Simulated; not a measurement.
# interstitial C in Zn: molecular dynamics

The plan is to see whether the interstitial stays in its void or moves on. The start is relaxed first. Runs: 70 steps of 1 fs at constant energy, with velocities drawn for 1200 K; 110 steps of 1 fs at constant energy, with velocities drawn for 840 K. The host cell (hcp) has 12 atoms; the extra atom is the last.

Method: DFT PBE, plane waves, PAW, scalar-relativistic, no spin polarisation.

**1. The starting structure**

The cell holds 13 atoms (CZn12): a = 5.320 Å, b = 7.980 Å, c = 4.937 Å, α = 90.00°, β = 90.00°, γ = 120.00°.

Structure file:

```cif
data_structure
_symmetry_space_group_name_H-M 'P 1'
_symmetry_Int_Tables_number 1
_cell_length_a 5.3200
_cell_length_b 7.9800
_cell_length_c 4.9370
_cell_angle_alpha 90.000
_cell_angle_beta 90.000
_cell_angle_gamma 120.000
_cell_volume 181.51
loop_
_atom_site_label
_atom_site_type_symbol
_atom_site_fract_x
_atom_site_fract_y
_atom_site_fract_z
_atom_site_occupancy
Zn1 Zn 0.00000 0.00000 0.00000 1
Zn2 Zn 0.16667 0.22222 0.50000 1
Zn3 Zn 0.00000 0.33333 0.00000 1
Zn4 Zn 0.16667 0.55556 0.50000 1
Zn5 Zn 0.00000 0.66667 0.00000 1
Zn6 Zn 0.16667 0.88889 0.50000 1
Zn7 Zn 0.50000 0.00000 0.00000 1
Zn8 Zn 0.66667 0.22222 0.50000 1
Zn9 Zn 0.50000 0.33333 0.00000 1
Zn10 Zn 0.66667 0.55556 0.50000 1
Zn11 Zn 0.50000 0.66667 0.00000 1
Zn12 Zn 0.66667 0.88889 0.50000 1
C1 C 0.82793 0.78411 0.24972 1
```

**2. Relaxing the start**

File input.yaml:

```yaml
crystal:
  lattice:
    - [5.32, 0.0, 0.0]
    - [-3.99, 6.910883, 0.0]
    - [0.0, 0.0, 4.93696]
  atoms:
    - { symbol: Zn, position: [0.0, 0.0, 0.0] }
    - { symbol: Zn, position: [0.1666667, 0.2222222, 0.5] }
    - { symbol: Zn, position: [0.0, 0.3333333, 0.0] }
    - { symbol: Zn, position: [0.1666667, 0.5555556, 0.5] }
    - { symbol: Zn, position: [0.0, 0.6666667, 0.0] }
    - { symbol: Zn, position: [0.1666667, 0.8888889, 0.5] }
    - { symbol: Zn, position: [0.5, 0.0, 0.0] }
    - { symbol: Zn, position: [0.6666667, 0.2222222, 0.5] }
    - { symbol: Zn, position: [0.5, 0.3333333, 0.0] }
    - { symbol: Zn, position: [0.6666667, 0.5555556, 0.5] }
    - { symbol: Zn, position: [0.5, 0.6666667, 0.0] }
    - { symbol: Zn, position: [0.6666667, 0.8888889, 0.5] }
    - { symbol: C, position: [0.827928, 0.784112, 0.2497191] }
basis:
  ecutwfc: 420.0
kpoints:
  mp_grid: { grid: [2, 2, 2] }
hamiltonian:
  xc: pbe
scf:
  occupations: { method: fermi_dirac, width: 0.1 }
  lower_state_search: "off"
relax:
  f_tol: 0.08
  max_steps: 25
  adjacent_minimum: "off"
```

Started as:

```bash
> dft run input.yaml --threads 1 --pin off --max-ram 3072MiB --backend cpu --events-out ev --progress --plain --runs-dir out
```

The log of the run:

```text
Warning: RAYON_NUM_THREADS=1 ignored (pool sized by the plan → 1); use --threads N
Engine: dft, x86_64-unknown-linux-gnu
Pseudopotentials: kind: paw
Pseudopotential: Zn, paw, valence charge 12, recommended cutoff 420 eV (normal), Zn.paw
Pseudopotential: C, paw, valence charge 4, recommended cutoff 420 eV (normal), C.paw
Functional definition: PBE
  parameter kappa = 0.804
  parameter beta = 0.06672455060314922
  exchange = pbe_x(kappa = kappa, mu = beta*pi^2/3)
  correlation = pbe_c(beta = beta)
Crystal: 13 atoms, lattice volume = 181.512 Å³
Basis set: ecut = 420 eV, 3531 PW (Γ), exchange–correlation on 72×108×72 points (8 copies of the dense FFT grid, shifted against one another)
Bands: 89, of which v1, the nominal top of the filled ones, is band 74 counted from 1 (73 counted from 0)
Symmetry: 1 space group operations
Space group: P1 (ITA 1), of the structure as read, at distance tolerance 5.7e-5 Å
k-points: 8
Non-local potential: Zn, projectors of the file, l = 0: 2, l = 1: 2, l = 2: 3, l = 3: 1
Non-local potential: C, projectors of the file, l = 0: 2, l = 1: 2, l = 2: 1
PAW form: soft (Blöchl's): semilocal exchange-correlation on the pseudo side does not see the compensation charge
PAW one-centre angular grid: Zn, 590 points (default); XC on 64 Gauss nodes
PAW one-centre angular grid: C, 110 points (default); XC on 64 Gauss nodes
Initial density: superposition of atomic densities (neutral atoms: chi_scale 0, normalization atom), corrected by the library's trained network
Initial wavefunctions: pseudopotential atomic-orbital guess
Functional: x = pbe(κ = 0.804, μ = 0.2195149727645171), c = pbe(β = 0.06672455060314922)
SCF iter   1: F=—  HF=-40075.746715 eV  |F-HF|=—  |Δ(HF+E_count)|=         —  Δρ=8.85e-3  dr2=7.17e-1  ethr=1.77e-3  ⟨swp⟩=7.1  Hψ=3120  notcnv=0  defer=21
preconditioner: auto → Kerker (q_TF=auto, 2.637 Å⁻¹)  [metal: Δε(μ)=0.086 eV  Ē_g=10.807 eV  σ=0.100 eV  W_gap=0.21  n_scr=46 (ndim 8)  ℏωp=33.5 eV  f_vac=0.000  D(μ)=5.24/eV (n_scr^D=34)]
SCF iter   2: F=—  HF=-40075.678442 eV  |F-HF|=—  |Δ(HF+E_count)|=   6.83e-2  Δρ=4.38e-3  dr2=1.90e-1  ethr=4.84e-4  ⟨swp⟩=2.0  Hψ=863  notcnv=0  defer=27
SCF iter   3: F=—  HF=-40075.654945 eV  |F-HF|=—  |Δ(HF+E_count)|=   2.35e-2  Δρ=2.94e-3  dr2=7.71e-2  ethr=1.28e-4  ⟨swp⟩=2.2  Hψ=1197  notcnv=0  defer=27
SCF iter   4: F=—  HF=-40075.642453 eV  |F-HF|=—  |Δ(HF+E_count)|=   1.25e-2  Δρ=1.78e-3  dr2=8.14e-3  ethr=5.21e-5  ⟨swp⟩=2.0  Hψ=1081  notcnv=0  defer=33
SCF iter   5: F=—  HF=-40075.639675 eV  |F-HF|=—  |Δ(HF+E_count)|=   2.78e-3  Δρ=5.23e-4  dr2=4.38e-4  ethr=5.50e-6  ⟨swp⟩=2.0  Hψ=1293  notcnv=0  defer=34
SCF iter   6: F=—  HF=-40075.639742 eV  |F-HF|=—  |Δ(HF+E_count)|=   6.73e-5  Δρ=3.51e-4  dr2=1.34e-4  ethr=2.96e-7  ⟨swp⟩=2.0  Hψ=1278  notcnv=0  defer=34
SCF iter   7: F=-40075.639667 eV  HF=-40075.639675 eV  |F-HF|=7.74e-6  |Δ(HF+E_count)|=   6.76e-5  Δρ=7.52e-5  dr2=1.26e-5  ethr=6.76e-8  ⟨swp⟩=3.8  Hψ=3254  notcnv=0
SCF 1 converged in 7 iterations: F = -40075.639667 eV  dr2 = 1.26e-5
relax step   1: F+E_penalty+E_count = -40075.63966688 eV  Δ(F+E_penalty+E_count) = +0.000e0 eV  max|allowed force component| = 1.914e0 eV/Å  Δτ_max = 0.0000 Å  (7 SCF iters, dr2 threshold 1.00e-4 eV, accepted)
Initial density: handed on by an earlier stage of this run
Initial wavefunctions: those handed on with the density
iter 1 solved again at ethr=6.94e-5 eV; its pass at ethr=3.10e-3 eV (dr2=1.03e-1 eV) is discarded
SCF iter   1: F=—  HF=-40076.254172 eV  |F-HF|=—  |Δ(HF+E_count)|=         —  Δρ=6.52e-3  dr2=1.04e-1  ethr=6.94e-5  ⟨swp⟩=1.0  Hψ=2861  notcnv=0  defer=35
preconditioner: auto → Kerker (q_TF=auto, 2.637 Å⁻¹)  [metal: Δε(μ)=0.132 eV  Ē_g=10.781 eV  σ=0.100 eV  W_gap=0.32  n_scr=46 (ndim 8)  ℏωp=33.5 eV  f_vac=0.000  D(μ)=4.92/eV (n_scr^D=30)]
SCF iter   2: F=—  HF=-40076.237227 eV  |F-HF|=—  |Δ(HF+E_count)|=   1.69e-2  Δρ=1.88e-3  dr2=5.22e-3  ethr=6.94e-5  ⟨swp⟩=2.0  Hψ=1270  notcnv=0  defer=35
SCF iter   3: F=—  HF=-40076.236500 eV  |F-HF|=—  |Δ(HF+E_count)|=   7.27e-4  Δρ=1.01e-3  dr2=1.68e-3  ethr=3.52e-6  ⟨swp⟩=2.4  Hψ=1266  notcnv=0  defer=35
SCF iter   4: F=—  HF=-40076.236536 eV  |F-HF|=—  |Δ(HF+E_count)|=   3.57e-5  Δρ=7.06e-4  dr2=6.07e-4  ethr=1.13e-6  ⟨swp⟩=2.0  Hψ=1256  notcnv=0  defer=35
SCF iter   5: F=—  HF=-40076.236282 eV  |F-HF|=—  |Δ(HF+E_count)|=   2.54e-4  Δρ=1.63e-4  dr2=6.23e-5  ethr=4.10e-7  ⟨swp⟩=2.0  Hψ=1258  notcnv=0  defer=35
SCF iter   6: F=-40076.236264 eV  HF=-40076.236273 eV  |F-HF|=8.80e-6  |Δ(HF+E_count)|=   8.85e-6  Δρ=6.22e-5  dr2=5.90e-6  ethr=4.21e-8  ⟨swp⟩=4.2  Hψ=2566  notcnv=0
SCF 2 converged in 6 iterations: F = -40076.236264 eV  dr2 = 5.90e-6
relax step   2: F+E_penalty+E_count = -40076.23626432 eV  Δ(F+E_penalty+E_count) = -5.966e-1 eV  max|allowed force component| = 1.047e0 eV/Å  Δτ_max = 0.1110 Å  (6 SCF iters, dr2 threshold 1.00e-4 eV, accepted)
SCF iter   1: F=—  HF=-40076.542347 eV  |F-HF|=—  |Δ(HF+E_count)|=         —  Δρ=7.39e-3  dr2=1.12e-1  ethr=1.40e-3  ⟨swp⟩=4.6  Hψ=2068  notcnv=0  defer=36
preconditioner: auto → Kerker (q_TF=auto, 2.637 Å⁻¹)  [metal: Δε(μ)=0.086 eV  Ē_g=10.766 eV  σ=0.100 eV  W_gap=0.21  n_scr=46 (ndim 8)  ℏωp=33.5 eV  f_vac=0.000  D(μ)=3.80/eV (n_scr^D=24)]
SCF iter   2: F=—  HF=-40076.524358 eV  |F-HF|=—  |Δ(HF+E_count)|=   1.80e-2  Δρ=2.83e-3  dr2=1.23e-2  ethr=7.54e-5  ⟨swp⟩=2.0  Hψ=1419  notcnv=0  defer=36
SCF iter   3: F=—  HF=-40076.522489 eV  |F-HF|=—  |Δ(HF+E_count)|=   1.87e-3  Δρ=1.41e-3  dr2=3.58e-3  ethr=8.32e-6  ⟨swp⟩=2.6  Hψ=1265  notcnv=0  defer=36
SCF iter   4: F=—  HF=-40076.522467 eV  |F-HF|=—  |Δ(HF+E_count)|=   2.17e-5  Δρ=1.01e-3  dr2=1.24e-3  ethr=2.42e-6  ⟨swp⟩=2.0  Hψ=1255  notcnv=0  defer=36
SCF iter   5: F=—  HF=-40076.521934 eV  |F-HF|=—  |Δ(HF+E_count)|=   5.33e-4  Δρ=2.30e-4  dr2=1.06e-4  ethr=8.37e-7  ⟨swp⟩=2.0  Hψ=1255  notcnv=0  defer=36
SCF iter   6: F=-40076.521912 eV  HF=-40076.521914 eV  |F-HF|=2.74e-6  |Δ(HF+E_count)|=   1.95e-5  Δρ=4.20e-5  dr2=4.94e-6  ethr=4.63e-8  ⟨swp⟩=2.5  Hψ=2801  notcnv=0
SCF 3 converged in 6 iterations: F = -40076.521912 eV  dr2 = 4.94e-6
relax step   3: F+E_penalty+E_count = -40076.52191163 eV  Δ(F+E_penalty+E_count) = -2.856e-1 eV  max|allowed force component| = 1.813e-1 eV/Å  Δτ_max = 0.1256 Å  (6 SCF iters, dr2 threshold 6.85e-5 eV, accepted)
SCF iter   1: F=—  HF=-40076.581939 eV  |F-HF|=—  |Δ(HF+E_count)|=         —  Δρ=7.00e-3  dr2=7.02e-2  ethr=1.38e-3  ⟨swp⟩=5.5  Hψ=2209  notcnv=0  defer=6
preconditioner: auto → Kerker (q_TF=auto, 2.637 Å⁻¹)  [metal: Δε(μ)=0.149 eV  Ē_g=10.759 eV  σ=0.100 eV  W_gap=0.35  n_scr=46 (ndim 8)  ℏωp=33.5 eV  f_vac=0.000  D(μ)=2.77/eV (n_scr^D=14)]
SCF iter   2: F=—  HF=-40076.569047 eV  |F-HF|=—  |Δ(HF+E_count)|=   1.29e-2  Δρ=4.06e-3  dr2=2.66e-2  ethr=4.74e-5  ⟨swp⟩=1.5  Hψ=887  notcnv=0  defer=7
SCF iter   3: F=—  HF=-40076.565120 eV  |F-HF|=—  |Δ(HF+E_count)|=   3.93e-3  Δρ=1.91e-3  dr2=4.50e-3  ethr=1.79e-5  ⟨swp⟩=2.0  Hψ=1252  notcnv=0  defer=7
SCF iter   4: F=—  HF=-40076.562806 eV  |F-HF|=—  |Δ(HF+E_count)|=   2.31e-3  Δρ=6.83e-4  dr2=4.95e-4  ethr=3.04e-6  ⟨swp⟩=2.0  Hψ=1263  notcnv=0  defer=7
SCF iter   5: F=—  HF=-40076.562824 eV  |F-HF|=—  |Δ(HF+E_count)|=   1.83e-5  Δρ=1.55e-4  dr2=5.25e-5  ethr=3.34e-7  ⟨swp⟩=2.0  Hψ=1234  notcnv=0  defer=7
SCF iter   6: F=—  HF=-40076.562867 eV  |F-HF|=—  |Δ(HF+E_count)|=   4.32e-5  Δρ=9.72e-5  dr2=1.33e-5  ethr=3.55e-8  ⟨swp⟩=2.0  Hψ=1273  notcnv=0  defer=7
SCF iter   7: F=—  HF=-40076.562864 eV  |F-HF|=—  |Δ(HF+E_count)|=   3.12e-6  Δρ=3.84e-5  dr2=3.08e-6  ethr=8.96e-9  ⟨swp⟩=2.0  Hψ=1260  notcnv=0  defer=7
SCF iter   8: F=—  HF=-40076.562864 eV  |F-HF|=—  |Δ(HF+E_count)|=   4.60e-7  Δρ=1.90e-5  dr2=9.68e-7  ethr=2.08e-9  ⟨swp⟩=2.0  Hψ=1271  notcnv=0  defer=7
SCF iter   9: F=-40076.562864 eV  HF=-40076.562864 eV  |F-HF|=3.31e-8  |Δ(HF+E_count)|=   1.36e-7  Δρ=4.82e-6  dr2=8.38e-8  ethr=6.76e-11  ⟨swp⟩=3.2  Hψ=3151  notcnv=0
SCF 4 converged in 9 iterations: F = -40076.562864 eV  dr2 = 8.38e-8
relax step   4: F+E_penalty+E_count = -40076.56286356 eV  Δ(F+E_penalty+E_count) = -4.095e-2 eV  max|allowed force component| = 1.756e-1 eV/Å  Δτ_max = 0.2000 Å  (9 SCF iters, accepted)
SCF iter   1: F=—  HF=-40076.579896 eV  |F-HF|=—  |Δ(HF+E_count)|=         —  Δρ=1.27e-3  dr2=2.37e-3  ethr=1.74e-5  ⟨swp⟩=5.0  Hψ=1930  notcnv=0  defer=30
preconditioner: auto → Kerker (q_TF=auto, 2.637 Å⁻¹)  [metal: Δε(μ)=0.179 eV  Ē_g=10.778 eV  σ=0.100 eV  W_gap=0.41  n_scr=46 (ndim 8)  ℏωp=33.5 eV  f_vac=0.000  D(μ)=2.84/eV (n_scr^D=14)]
SCF iter   2: F=—  HF=-40076.579555 eV  |F-HF|=—  |Δ(HF+E_count)|=   3.40e-4  Δρ=6.94e-4  dr2=6.79e-4  ethr=1.60e-6  ⟨swp⟩=2.0  Hψ=974  notcnv=0  defer=30
SCF iter   3: F=—  HF=-40076.579457 eV  |F-HF|=—  |Δ(HF+E_count)|=   9.83e-5  Δρ=2.28e-4  dr2=8.17e-5  ethr=4.59e-7  ⟨swp⟩=2.8  Hψ=1322  notcnv=0  defer=30
SCF iter   4: F=—  HF=-40076.579515 eV  |F-HF|=—  |Δ(HF+E_count)|=   5.76e-5  Δρ=1.47e-4  dr2=2.64e-5  ethr=5.52e-8  ⟨swp⟩=2.0  Hψ=1274  notcnv=0  defer=30
SCF iter   5: F=—  HF=-40076.579504 eV  |F-HF|=—  |Δ(HF+E_count)|=   1.11e-5  Δρ=4.59e-5  dr2=3.15e-6  ethr=1.78e-8  ⟨swp⟩=2.0  Hψ=1260  notcnv=0  defer=30
SCF iter   6: F=—  HF=-40076.579503 eV  |F-HF|=—  |Δ(HF+E_count)|=   4.28e-7  Δρ=8.35e-6  dr2=3.03e-7  ethr=2.13e-9  ⟨swp⟩=2.9  Hψ=1348  notcnv=0  defer=30
SCF iter   7: F=-40076.579503 eV  HF=-40076.579503 eV  |F-HF|=1.44e-7  |Δ(HF+E_count)|=   1.15e-8  Δρ=8.01e-6  dr2=7.22e-8  ethr=6.76e-11  ⟨swp⟩=4.9  Hψ=2889  notcnv=0
SCF 5 converged in 7 iterations: F = -40076.579503 eV  dr2 = 7.22e-8
relax step   5: F+E_penalty+E_count = -40076.57950304 eV  Δ(F+E_penalty+E_count) = -1.664e-2 eV  max|allowed force component| = 5.507e-2 eV/Å  Δτ_max = 0.0352 Å  (7 SCF iters, accepted)
SCF converged after 7 iterations
Free energy (F): -40076.579503 eV
Harris-Foulkes:  -40076.579503 eV  (|F-HF|=1.44e-7)
Internal energy: -40076.484511 eV  (E = F + TS)
E sigma→0 (E₀):  -40076.532007 eV
Entropy (-TS):   -0.094992 eV (-7.307 meV/atom)
Fermi energy:    11.573519 eV
--- Per-component energies (eV) ---
  E_band       = 676.425867
  E_kinetic    = 1665.234111
  E_local      = -18384.687316  (includes V_loc(G=0)·N_el)
  E_nonlocal   = 7350.858088
  E_hartree    = 7718.788364
  E_xc         = -1705.616907
  E_vxc        = -697.623356  (∫ρ·V_xc dr)
  E_paw        = -21989.837323  (= ΣΔE_a)
  E_vpaw       = -4694.963740  (= ΣTr[D̂ρ^β])
  E_aug_tail   = -0.004329  (compensation charges beyond the density's cutoff)
  E_ewald      = -14731.219200
  E_smearing   = -0.094992  (= −TS)
  E_closure    = -0.000000  (closes the sum)
  Σ components = -40076.579503   (vs F -40076.579503, Δ=0.00e0)
--- Forces (eV/Å), atoms counted from 1 ---
  atom   1  Zn     0.02213326     0.01022344     0.04485224
  atom   2  Zn    -0.01052602     0.01245247     0.02935449
  atom   3  Zn     0.00914677    -0.00389454     0.00766160
  atom   4  Zn    -0.00444625    -0.00143265     0.01171630
  atom   5  Zn     0.01647372     0.03203794    -0.01533874
  atom   6  Zn    -0.01037624    -0.01703730    -0.05507161
  atom   7  Zn     0.00476335    -0.00008753    -0.01173811
  atom   8  Zn    -0.00658715     0.00443481    -0.00467904
  atom   9  Zn     0.01132800    -0.01487193    -0.02879058
  atom  10  Zn    -0.03897619    -0.00083989    -0.04669604
  atom  11  Zn     0.00204746     0.02814106     0.05247943
  atom  12  Zn    -0.02278014    -0.02653755     0.00696148
  atom  13  C      0.02781353    -0.02258617     0.00929573
  max |Σ_I F_I| component: 1.41e-5 eV/Å
--- Relaxed structure (5 steps of the walk, 5 accepted, 0 SCFs on fresh bases) ---
  F+E_penalty+E_count = -40076.57950304 eV   max|allowed force component| = 5.507e-2 eV/Å
  atoms:
    - { symbol: Zn, position: [0.02904436512327044, 0.02024163206522821, -0.014546321359304835] }
    - { symbol: Zn, position: [0.1539581007524643, 0.22025008147358932, 0.5226239710057801] }
    - { symbol: Zn, position: [0.021920232040247428, 0.3368933441103302, 0.055749837587176575] }
    - { symbol: Zn, position: [0.1303234061473676, 0.5294099799319296, 0.5599160931516378] }
    - { symbol: Zn, position: [0.014194435786782422, 0.6573695183727069, 0.01143823475368758] }
    - { symbol: Zn, position: [0.17180880482929706, 0.8964147154409529, 0.5304796400528218] }
    - { symbol: Zn, position: [0.5351972111715166, 0.02699681942428659, -0.059083999924775886] }
    - { symbol: Zn, position: [0.6439032751396423, 0.21950118759172188, 0.44335348107947914] }
    - { symbol: Zn, position: [0.512186335271267, 0.33650884688317945, -0.024324600605566637] }
    - { symbol: Zn, position: [0.6377024650889019, 0.5364106637888492, 0.5127538759210378] }
    - { symbol: Zn, position: [0.49389063944939066, 0.6595028501974067, -0.030922295376030806] }
    - { symbol: Zn, position: [0.6514199546759714, 0.8986263865074686, 0.49268611216119196] }
    - { symbol: C, position: [0.8323789745238804, 0.7793193742123513, 0.2495950715528652] }
```

It took 39 s on 1 thread of Intel Xeon Platinum 8488C (Sapphire Rapids), shared host; peak memory 0.53 GiB.

The steps of the relaxation:

```
step  energy from step 1 (eV/cell)  largest force component (eV/Å)
   1                        0.0000                          1.9145
   2                       -0.5966                          1.0470
   3                       -0.8822                          0.1813
   4                       -0.9232                          0.1756
   5                       -0.9398                          0.0551
```

Step 1 is the start.

The largest move, 0.36 Å, is shared by several atoms, Zn4 among them.

**3. Run 1**

70 steps of 1 fs at constant energy, with velocities drawn for 1200 K, from the relaxed start.

File input.yaml:

```yaml
crystal:
  lattice:
    - [5.32, 0.0, 0.0]
    - [-3.99, 6.910883, 0.0]
    - [0.0, 0.0, 4.93696]
  atoms:
    - { symbol: Zn, position: [0.02904437, 0.02024163, -0.01454632] }
    - { symbol: Zn, position: [0.1539581, 0.22025008, 0.52262397] }
    - { symbol: Zn, position: [0.02192023, 0.33689334, 0.05574984] }
    - { symbol: Zn, position: [0.13032341, 0.52940998, 0.55991609] }
    - { symbol: Zn, position: [0.01419444, 0.65736952, 0.01143823] }
    - { symbol: Zn, position: [0.1718088, 0.89641472, 0.53047964] }
    - { symbol: Zn, position: [0.53519721, 0.02699682, -0.059084] }
    - { symbol: Zn, position: [0.64390328, 0.21950119, 0.44335348] }
    - { symbol: Zn, position: [0.51218634, 0.33650885, -0.0243246] }
    - { symbol: Zn, position: [0.63770247, 0.53641066, 0.51275388] }
    - { symbol: Zn, position: [0.49389064, 0.65950285, -0.0309223] }
    - { symbol: Zn, position: [0.65141995, 0.89862639, 0.49268611] }
    - { symbol: C, position: [0.83237897, 0.77931937, 0.24959507] }
basis:
  ecutwfc: 420.0
kpoints:
  mp_grid: { grid: [2, 2, 2] }
hamiltonian:
  xc: pbe
scf:
  occupations: { method: fermi_dirac, width: 0.1 }
  lower_state_search: "off"
md:
  timestep: 1
  n_steps: 70
  ensemble: nve
  temperature: 1200.0
  initial_velocities: maxwell_boltzmann
  seed: 345410
```

Started as:

```bash
> dft run input.yaml --threads 1 --pin off --max-ram 3072MiB --backend cpu --events-out ev --progress --plain --runs-dir out
```

The log of the run, shortened:

```text
Warning: md: disabling space-group detection — thermal motion breaks the input geometry's symmetry, so no spatial operation reduces the k-mesh or symmetrises the density; time reversal is kept, so that k and −k are solved as one point where they differ and the mesh holds both, and exact [...]
Warning: RAYON_NUM_THREADS=1 ignored (pool sized by the plan → 1); use --threads N
[...]
[... 3 set-up lines as earlier in the session ...]
[...]
md step    18: t =    18.00 fs  T =   889.0 K  F+E_penalty+E_count = -40076.09662015 eV  E_kin = 1.378981 eV  conserved = -40074.71763882 eV  (3 SCF iters)
[...]
md step    24: t =    24.00 fs  T =   823.8 K  F+E_penalty+E_count = -40075.99558169 eV  E_kin = 1.277775 eV  conserved = -40074.71780655 eV  (2 SCF iters)
[...]
md step    25: t =    25.00 fs  T =   814.9 K  F+E_penalty+E_count = -40075.98183206 eV  E_kin = 1.263997 eV  conserved = -40074.71783459 eV  (3 SCF iters)
[...]
md step    26: t =    26.00 fs  T =   805.7 K  F+E_penalty+E_count = -40075.96762982 eV  E_kin = 1.249772 eV  conserved = -40074.71785784 eV  (2 SCF iters)
[...]
```

**4. The output, continued: dynamics from the start**

The log, continued, shortened:

```text
md step    27: t =    27.00 fs  T =   796.0 K  F+E_penalty+E_count = -40075.95257529 eV  E_kin = 1.234700 eV  conserved = -40074.71787557 eV  (3 SCF iters)
[...]
md step    38: t =    38.00 fs  T =   633.3 K  F+E_penalty+E_count = -40075.70011374 eV  E_kin = 0.982334 eV  conserved = -40074.71777991 eV  (3 SCF iters)
[...]
  atom   4  Zn    -0.54377690    -0.02035580     0.80802462
  atom   5  Zn     0.00936506     0.42035381    -0.32155172
  atom   6  Zn     0.12480478    -1.08960989     0.04904806
  atom   7  Zn    -0.28748838     0.61933085     0.21089568
  atom   8  Zn    -0.23521639     0.29697909     0.08108261
[...]
--- MD trajectory: 70 steps, t = 0.0 → 70.0 fs ---
  final state: T = 576.4 K   F+E_penalty+E_count = -40075.61174591 eV   E_kin = 0.894000 eV
  conserved energy: peak-to-peak 5.425e-4 eV (4.173e-5 eV/atom) over 70.0 fs
```

It took 7.5 min on 1 thread of Intel Xeon Platinum 8488C (Sapphire Rapids), shared host; peak memory 0.6 GiB.

[end of part 1 of 3]
